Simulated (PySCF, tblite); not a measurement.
# C₅H₈BO₂S radical: geometry, infrared bands and EPR parameters

What infrared bands and EPR parameters should C₅H₈BO₂S radical (`CC(=S)C1CO[B]OC1`) show?

The runs use tblite 0.8.0 and PySCF 2.14.0, with density-fitted response routines of our own; the level of theory stands in each step. All values are computed, except where a source is named. Atoms are numbered from 0 throughout.

### 1 The starting structure

17 atoms, charge 0, multiplicity 2; geometry from: force field or distance geometry start.

Bonds of the start (Å): C0–C1 1.49, C1–S2 1.45, C1–C3 1.50, C3–C4 1.48, C4–O5 1.39, O5–B6 1.47, B6–O7 1.45, O7–C8 1.39, C8–C3 1.52, C0–H9 1.10, C0–H10 1.11, C0–H11 1.12, C3–H12 1.13, C4–H13 1.10, C4–H14 1.11, C8–H15 1.13, C8–H16 1.12.

### 2 Relaxing the molecule with GFN2-xTB

The job: settings as JSON, then the geometry in Å.

```
{"job": {"kind": "relax", "xc": "GFN2-xTB", "basis": "xTB"}, "charge": 0, "multiplicity": 2}
C     -2.277900    -0.105200    -0.121300
C     -1.051600     0.009200     0.721000
S     -1.098700     0.378700     2.118000
C      0.250300    -0.299800     0.034900
C      0.460500     0.630400    -1.098600
O      1.583800     1.414100    -0.861900
B      2.710900     0.478800    -0.767700
O      2.651800    -0.450500     0.347800
C      1.417100    -0.434300     0.992800
H     -1.991300    -0.102700    -1.183900
H     -2.982500     0.726000     0.066700
H     -2.792600    -1.060300     0.142000
H      0.161800    -1.327000    -0.421600
H     -0.442500     1.234600    -1.240400
H      0.708100     0.049700    -2.016700
H      1.370300     0.324900     1.825300
H      1.315400    -1.454700     1.453700
```

Run with:

```sh
OMP_NUM_THREADS=1 python probes_run.py task.json out
```

The driver reads the jobs from task.json and runs them one after another.

The program printed:

```text
step      E/eV     max force
  0    -742.71965   12.542
  1    -743.56195    6.637
  2    -744.05906    3.447
  3    -744.28174    1.712
  4    -744.35702    1.073
  5    -744.53297    0.685
  6    -744.57544    0.822
  7    -744.60613    0.589
  8    -744.63552    0.466
  9    -744.65309    0.459
 10    -744.66232    0.272
 11    -744.66749    0.209
 12    -744.67344    0.268
 13    -744.68035    0.335
 14    -744.68680    0.226
 15    -744.69221    0.187
 16    -744.69783    0.224
 17    -744.70525    0.366
 18    -744.71380    0.358
 19    -744.72086    0.211
 20    -744.72676    0.180
 21    -744.73344    0.250
 22    -744.73963    0.288
 23    -744.74421    0.186
 24    -744.74760    0.149
 25    -744.75125    0.179
 26    -744.75642    0.278
 27    -744.76290    0.251
 28    -744.76891    0.238
 29    -744.76418    0.515
 30    -744.77778    0.249
 31    -744.78304    0.260
 32    -744.81410    0.417
 33    -744.82500    0.218
 34    -744.83580    0.238
 35    -744.84562    0.417
 36    -744.85834    0.385
 37    -744.86991    0.327
 38    -744.89341    0.227
 39    -744.90041    0.218
 40    -744.90818    0.229
 41    -744.91403    0.190
 42    -744.91911    0.288
 43    -744.92548    0.257
 44    -744.93289    0.230
 45    -744.94081    0.196
 46    -744.94432    0.191
 47    -744.94905    0.117
 48    -744.95214    0.158
 49    -744.95454    0.132
 50    -744.95664    0.123
 51    -744.95889    0.098
 52    -744.96101    0.096
 53    -744.96330    0.134
 54    -744.96541    0.151
 55    -744.96746    0.118
 56    -744.96941    0.093
 57    -744.97112    0.116
 58    -744.97247    0.110
 59    -744.97364    0.092
 60    -744.97493    0.102
 61    -744.97644    0.115
 62    -744.97788    0.110
 63    -744.97899    0.069
 64    -744.97982    0.065
 65    -744.98049    0.074
 66    -744.98106    0.061
 67    -744.98153    0.039
 68    -744.98193    0.039
 69    -744.98229    0.037
 70    -744.98260    0.037
 71    -744.98283    0.034
 72    -744.98304    0.034
 73    -744.98326    0.034
 74    -744.98348    0.036
 75    -744.98373    0.040
 76    -744.98401    0.042
 77    -744.98434    0.047
 78    -744.98467    0.047
 79    -744.98498    0.049
 80    -744.98528    0.052
 81    -744.98566    0.058
 82    -744.98618    0.077
 83    -744.98691    0.083
 84    -744.98785    0.087
 85    -744.98905    0.095
 86    -744.99062    0.110
 87    -744.99258    0.123
 88    -744.99439    0.118
 89    -744.99552    0.145
 90    -744.99575    0.208
 91    -744.99739    0.084
 92    -744.99815    0.083
 93    -744.99906    0.084
 94    -744.99962    0.054
 95    -745.00005    0.044
 96    -745.00037    0.032
 97    -745.00063    0.031
 98    -745.00086    0.035
 99    -745.00103    0.030
100    -745.00122    0.027
101    -745.00152    0.037
102    -745.00185    0.048
103    -745.00233    0.052
104    -745.00284    0.052
105    -745.00331    0.039
106    -745.00362    0.034
107    -745.00382    0.033
108    -745.00392    0.038
109    -745.00402    0.023
110    -745.00409    0.018
111    -745.00416    0.016
112    -745.00420    0.020
113    -745.00428    0.023
114    -745.00435    0.019
115    -745.00440    0.015
116    -745.00444    0.018
117    -745.00450    0.021
118    -745.00461    0.028
119    -745.00484    0.037
120    -745.00524    0.055
121    -745.00576    0.074
122    -745.00629    0.068
123    -745.00677    0.058
124    -745.00702    0.037
125    -745.00732    0.039
126    -745.00759    0.040
127    -745.00779    0.022
128    -745.00786    0.020
129    -745.00794    0.014
130    -745.00797    0.013
131    -745.00800    0.011
132    -745.00801    0.008
```

Relaxation path: (not every step is listed)

| step | energy from step 0 (eV) | largest force (eV/Å) |
| --- | --- | --- |
| 0 | 0.0000 | 12.5425 |
| 1 | -0.8423 | 6.6366 |
| 2 | -1.3394 | 3.4472 |
| 3 | -1.5621 | 1.7121 |
| 4 | -1.6374 | 1.0732 |
| 5 | -1.8133 | 0.6849 |
| 6 | -1.8558 | 0.8225 |
| 7 | -1.8865 | 0.5890 |
| 8 | -1.9159 | 0.4664 |
| 19 | -2.0012 | 0.2112 |
| 30 | -2.0581 | 0.2490 |
| 41 | -2.1944 | 0.1903 |
| 52 | -2.2414 | 0.0961 |
| 63 | -2.2593 | 0.0691 |
| 74 | -2.2638 | 0.0360 |
| 85 | -2.2694 | 0.0952 |
| 96 | -2.2807 | 0.0319 |
| 107 | -2.2842 | 0.0335 |
| 118 | -2.2850 | 0.0280 |
| 127 | -2.2881 | 0.0216 |
| 128 | -2.2882 | 0.0199 |
| 129 | -2.2883 | 0.0142 |
| 130 | -2.2883 | 0.0125 |
| 131 | -2.2884 | 0.0112 |
| 132 | -2.2884 | 0.0077 |

Close pairs (by a distance rule), those that changed most:

| bond | before (Å) | after (Å) | change (Å) |
| --- | --- | --- | --- |
| C1–S2 | 1.446 | 1.629 | +0.183 |
| O5–B6 | 1.468 | 1.336 | -0.132 |
| B6–O7 | 1.453 | 1.339 | -0.114 |
| C3–C4 | 1.481 | 1.538 | +0.057 |
| C4–O5 | 1.390 | 1.431 | +0.041 |
| O7–C8 | 1.393 | 1.430 | +0.036 |
| C8–H15 | 1.128 | 1.095 | -0.033 |
| C3–H12 | 1.128 | 1.096 | -0.031 |

The end geometry stands in the next job.

### 3 Infrared spectrum with GFN2-xTB

The job: settings as JSON, then the geometry in Å.

```
{"job": {"kind": "ir", "xc": "GFN2-xTB", "basis": "xTB"}, "charge": 0, "multiplicity": 2}
C     -2.326290    -0.511463    -0.120413
C     -1.144736     0.109440     0.537943
S     -1.304045     1.158996     1.772995
C      0.200774    -0.225235    -0.036778
C      0.630851     0.928807    -0.957941
O      1.941923     0.693940    -1.480287
B      2.824780    -0.003400    -0.759663
O      2.584465    -0.560676     0.434371
C      1.290523    -0.417655     1.025142
H     -2.307217    -0.325713    -1.194573
H     -3.247970    -0.116110     0.297596
H     -2.305443    -1.592991     0.024322
H      0.138502    -1.135955    -0.643978
H      0.640564     1.870586    -0.398959
H     -0.040445     1.024699    -1.815894
H      1.310369     0.441989     1.702597
H      1.106396    -1.327229     1.603609
```

The program printed:

```text
mode    cm-1     km/mol
  1      37.0      2.65
  2     108.5      2.53
  3     115.8      1.16
  4     139.3      3.24
  5     156.0      1.42
  6     236.0      0.69
  7     297.4      0.75
  8     413.2     22.77
  9     425.7     25.25
 10     457.0      5.78
 11     475.0      2.37
 12     504.2      0.17
 13     658.9     21.63
 14     820.1     65.74
 15     896.5     12.85
 16     900.7      1.93
 17     909.6     18.12
 18     939.4     40.24
 19     977.6      6.56
 20     985.8     29.29
 21    1013.9    293.16
 22    1071.1      2.52
 23    1089.3      3.75
 24    1149.5     16.63
 25    1157.5     23.76
 26    1191.9    275.94
 27    1208.5     23.45
 28    1248.0     52.74
 29    1280.2     82.54
 30    1291.3     14.35
 31    1316.4     96.22
 32    1329.4     30.00
 33    1379.8     20.10
 34    1452.7      0.97
 35    1455.8     11.90
 36    1459.3      0.11
 37    1464.3      1.14
 38    2921.8      0.18
 39    2929.5      7.09
 40    2939.6     58.54
 41    2949.2     17.37
 42    2952.9     16.01
 43    2979.8      9.60
 44    3000.1      7.10
 45    3056.2      6.61
```

The strongest bands and the atoms that carry them (share of the mass-weighted mode):

| cm⁻¹ | km/mol | atoms |
| --- | --- | --- |
| 820 | 65.7 | C3 22 %, S2 20 %, C0 11 % |
| 939 | 40.2 | C8 43 %, O7 20 %, B6 10 % |
| 1014 | 293.2 | B6 33 %, O7 28 %, O5 21 % |
| 1192 | 275.9 | B6 47 %, H16 13 %, H14 10 % |
| 1248 | 52.7 | C1 31 %, C3 21 %, H12 15 % |
| 1280 | 82.5 | H12 32 %, C1 28 %, H14 14 % |
| 1316 | 96.2 | H13 27 %, H14 16 %, B6 16 % |
| 2940 | 58.5 | H15 51 %, H12 23 %, H13 15 % |

### 4 g tensor and hyperfine couplings: B3LYP/pcH-1

Same as in step 3 but for these lines:

```diff
@@ -1,2 +1,2 @@
-{"job": {"kind": "ir", "xc": "GFN2-xTB", "basis": "xTB"}, "charge": 0, "multiplicity": 2}
+{"job": {"kind": "epr", "basis": "pcH-1"}, "charge": 0, "multiplicity": 2}
 C     -2.326290    -0.511463    -0.120413
```

Level: UKS B3LYP, pcH-1 on B C H O S, non-relativistic, mean-field spin-orbit, GIAO.

The program printed:

```text
UKS, coarse grid
  cycle   1  E = -768.70763187  |g| = 6.46e-01
  cycle   2  E = -768.44315425  |g| = 1.06e+00
  cycle   3  E = -768.84979243  |g| = 1.51e-01
  cycle   4  E = -768.85696383  |g| = 9.16e-02
  cycle   5  E = -768.86117952  |g| = 2.49e-02
  cycle   6  E = -768.86149196  |g| = 4.20e-03
  cycle   7  E = -768.86149932  |g| = 8.81e-04
UKS, final grid
  cycle   1  E = -768.86154323  |g| = 9.35e-04
  cycle   2  E = -768.86154306  |g| = 1.14e-03
  cycle   3  E = -768.86154364  |g| = 1.75e-04
  cycle   4  E = -768.86154365  |g| = 7.26e-05
  cycle   5  E = -768.86154365  |g| = 3.06e-05
  cycle   6  E = -768.86154366  |g| = 1.41e-05
E = -768.86154366 Eh   <S^2> = 0.7518 (exact 0.7500)
g shifts (ppm)      1          2          3
  rmc          -130       -130       -130
  gc             24         19        -54
  oz_so       -1282       -289        426
  total       -1388       -399        242
hyperfine (MHz)  atom isotope    a_iso     a_fc   dipolar eigenvalues
    0   13C      -0.20      -0.20     -0.17     -0.10      0.27
    1   13C      10.15      10.15     -0.78     -0.64      1.42
    2   33S       0.08       0.08     -0.16      0.05      0.12
    3   13C      -2.70      -2.70     -0.55     -0.46      1.01
    4   13C      29.85      29.86     -4.95     -4.58      9.53
    5   17O    -163.49    -163.50     -7.59      0.78      6.81
    6   11B     720.42     720.50    -36.19    -29.94     66.12
    7   17O    -158.07    -158.09     -8.33      0.93      7.40
    8   13C      26.63      26.64     -4.89     -4.49      9.38
    9    1H      -0.01      -0.01     -0.52     -0.44      0.96
   10    1H       0.33       0.33     -0.34     -0.28      0.62
   11    1H       0.30       0.30     -0.43     -0.38      0.82
   12    1H       2.40       2.40     -1.71     -1.69      3.40
   13    1H      -3.93      -3.93     -3.15     -1.05      4.20
   14    1H      -3.03      -3.03     -3.12     -1.36      4.48
   15    1H      -3.82      -3.82     -3.08     -1.08      4.16
   16    1H      -3.08      -3.08     -3.06     -1.33      4.39
```

Run time: 2.5 min. Hardware: 1 thread of Arm Neoverse V2, shared host; peak memory 1.1 GiB.

Principal g values 2.00093, 2.00192, 2.00256; g(iso) = 2.00180, against 2.00232 for a free electron.

Mean a(iso) over the nuclei that a row names, and the largest dipolar term of the row (other rows stand at the frozen geometry):

| nuclei | isotope | a(iso) (MHz) | a(iso) (G, at g = 2.0023) | largest dipolar term (MHz) |
| --- | --- | --- | --- | --- |
| B6 | 11B | 720.4 | 257.1 | 66.1 |
| O5, O7 | 17O | -160.8 | -57.4 | -8.3 |
| C4, C8 | 13C | 28.2 | 10.1 | 9.5 |
| C1 | 13C | 10.1 | 3.6 | 1.4 |
| H13, H15 | 1H | -3.9 | -1.4 | 4.2 |
| H14, H16 | 1H | -3.1 | -1.1 | 4.5 |
| C3 | 13C | -2.7 | -1.0 | 1.0 |
| H12 | 1H | 2.4 | 0.9 | 3.4 |
| H9, H10, H11 | 1H | 0.2 | 0.1 | 1.0 |
| C0 | 13C | -0.2 | -0.1 | 0.3 |
| S2 | 33S | 0.1 | 0.0 | -0.2 |

Mulliken spin populations:

C0 0.00; C1 0.01; S2 0.00; C3 -0.01; C4 0.05; O5 -0.02; B6 0.95; O7 -0.02; C8 0.05; H9 0.00; H10 0.00; H11 0.00; H12 0.00; H13 0.00; H14 0.00; H15 0.00; H16 0.00

In first order the couplings over 0.8 MHz of 11B, 1H give 72 distinct lines over 777.0 G, if the averaged nuclei exchange fast; the same motion can average rows kept apart here too.

Orbitals, density, ELF and potential are computed afterwards from the orbital file.

ELF in a plane through or near 7 of the atoms.

Ten even steps from '0' (0.00) to '9' (0.99):
```
0000000000000000000000000000
0000000000000000000000000000
0000000000000000000000000000
0000000000366100000000000000
0000000001899610000000000000
0000002102899710000000000000
0000036632799400110000000000
0000048877026312331221100000
0000027648469656555555530000
0034336885275228577168861000
0189982121036235255347751000
0189992366248741038974210000
0179995687745420049994000000
0037632676737995019995000000
0002101688517998004862000000
0000000355105998000000000000
0000000011001773000000000000
0000000000000000000000000000
0000000000000000000000000000
0000000000000000000000000000
```
The map spans 11.7 Å across and 9.3 Å up, centred on the molecule. Atoms in the plane (x, y in Å): C0 (2.4, 0.0), C3 (-0.2, 0.1), O5 (-2.0, -1.5), B6 (-2.8, -0.5), O7 (-2.5, 0.8), C8 (-1.2, 1.2), H9 (2.3, -1.1).

On the surface of density 0.002 e/bohr³ the electrostatic potential runs from -1.27 V near O7 to 1.40 V near H9.

The spin density lies nearest to B6 81 %.

### 5 Summary of results

| quantity | value |
| --- | --- |
| strongest single infrared mode (GFN2-xTB) | 1014 cm⁻¹, 293 km/mol |
| zero-point energy (GFN2-xTB) | 79.7 kcal/mol |
| g(iso) (B3LYP) | 2.00180 |
| ⟨S²⟩ | 0.752 (exact 0.75) |
| largest a(iso) (averaged by class) | 11B on B6, 720.4 MHz |
| potential on the surface of density 0.002 e/bohr³, 1st and 99th percentile | -1.27 V and 1.40 V |

What this shows: Over 132 steps the energy fell by 2.288 eV; of the close pairs, C1–S2 changed most, 1.446 to 1.629 Å. All 45 modes are real, so the xTB geometry is a minimum. The strongest single mode, at 1014 cm⁻¹, is spread over several atoms, B6, O7, O5 among them. GFN2-xTB is a fitted tight-binding method: band positions and strengths are rough. Its intensities can rank the bands wrongly. Most of the unpaired spin sits on B6 (0.95 e). The isotropic g lies 0.5 ppt below the free-electron value. These values are for one conformer; the search (at its own cheap level) found 2 more, at 0.01, 1.96 kcal/mol (those within 0.05 may be mirror or relabelled copies), and measured spectra average over such forms.
